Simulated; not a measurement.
ClHIn, SMILES [Cl][InH], vertical and adiabatic energies of changing the electron count

Run with an electronic-structure code, Python API.

Contents of `clhin.xyz`:
```text
3

Cl   -1.85010    0.53830   -0.96240
In    0.44900    0.32070    0.28340
H     1.39020   -0.92370    0.66580
```

`run_adiabatic.py`
```python
import itertools

import dft as az
from ase.data import atomic_numbers, covalent_radii
import numpy as np

geometry = az.Crystal.molecule_from_extxyz("clhin.xyz")

calculation = geometry.calculation().basis(gaussian="def2-SVP").functional("B3LYP").spin("collinear", total=1)
symbols = [site.symbol for site in geometry.cartesian_sites]
start = np.array([site.position_ang for site in geometry.cartesian_sites], dtype=float)
summary = calculation.relax(force_tolerance=0.01, max_steps=100).run().report
end = np.array(summary["positions_ang"])

minimum = az.Crystal.molecule()
for symbol, place in zip(symbols, end):
    minimum = minimum.atom(symbol, place.tolist())
ion = minimum.calculation().basis(gaussian="def2-SVP").functional("B3LYP").charge(1)
vertical = ion.run().report
settled = ion.relax(force_tolerance=0.01, max_steps=80).run().report
print(f"vertical ionisation energy   {vertical['free_energy_ev'] - summary['free_energy_ev']:.3f} eV")
print(f"adiabatic, no zero point     {settled['free_energy_ev'] - summary['free_energy_ev']:.3f} eV")
print(f"relaxation energy of the ion {vertical['free_energy_ev'] - settled['free_energy_ev']:.3f} eV")
ionised = np.array(settled["positions_ang"])
radius = [covalent_radii[atomic_numbers[s]] for s in symbols]
span = lambda where, i, j: np.linalg.norm(where[i] - where[j])
bonded = [(i, j) for i, j in itertools.combinations(range(len(symbols)), 2) if min(span(end, i, j), span(ionised, i, j)) < 1.2 * (radius[i] + radius[j])]
print("pair        before    after (A)")
for i, j in bonded:
    print(f"{symbols[i]}{i}-{symbols[j]}{j}".ljust(10), f"{span(end, i, j):8.4f} {span(ionised, i, j):8.4f}")
for first, second in list(itertools.combinations(bonded, 2)):
    shared = set(first) & set(second)
    if shared and symbols[(j := shared.pop())] != "H":
        i, k = sorted((set(first) | set(second)) - {j})
        u, v = ionised[i] - ionised[j], ionised[k] - ionised[j]
        angle = np.degrees(np.arccos(np.clip(u @ v / np.linalg.norm(u) / np.linalg.norm(v), -1, 1)))
        print(f"final angle {symbols[i]}{i}-{symbols[j]}{j}-{symbols[k]}{k}: {angle:.2f} deg")
```

```console
$ python run_adiabatic.py
vertical ionisation energy   8.574 eV
adiabatic, no zero point     7.518 eV
relaxation energy of the ion 1.056 eV
pair        before    after (A)
Cl0-In1      2.4129   2.2599
In1-H2       1.8093   1.6729
final angle Cl0-In1-H2: 180.00 deg
```

Notes:
- The energies are electronic: no zero-point or thermal terms, and the basis set is short of its limit. The product may relax into another structure. The relaxation finds the nearest minimum, so the adiabatic value is an upper bound.
- def2 sets replace the cores of elements past krypton by effective core potentials.
- The species is open-shell (spin multiplicity 2).
- b3lyp holds the VWN-RPA fit, as in Gaussian; the form of ORCA and Turbomole is b3lyp5.
- Only the spin states typed were run; another state of an ion can lie lower, by up to an eV or two.
- The whole script took 17 s on 1 thread of INTEL(R) XEON(R) PLATINUM 8581C CPU @ 2.10GHz (Emerald Rapids), on a shared host, peak memory 0.21 GiB.

(Lines on the test bed's own set-up are left out of the output.)
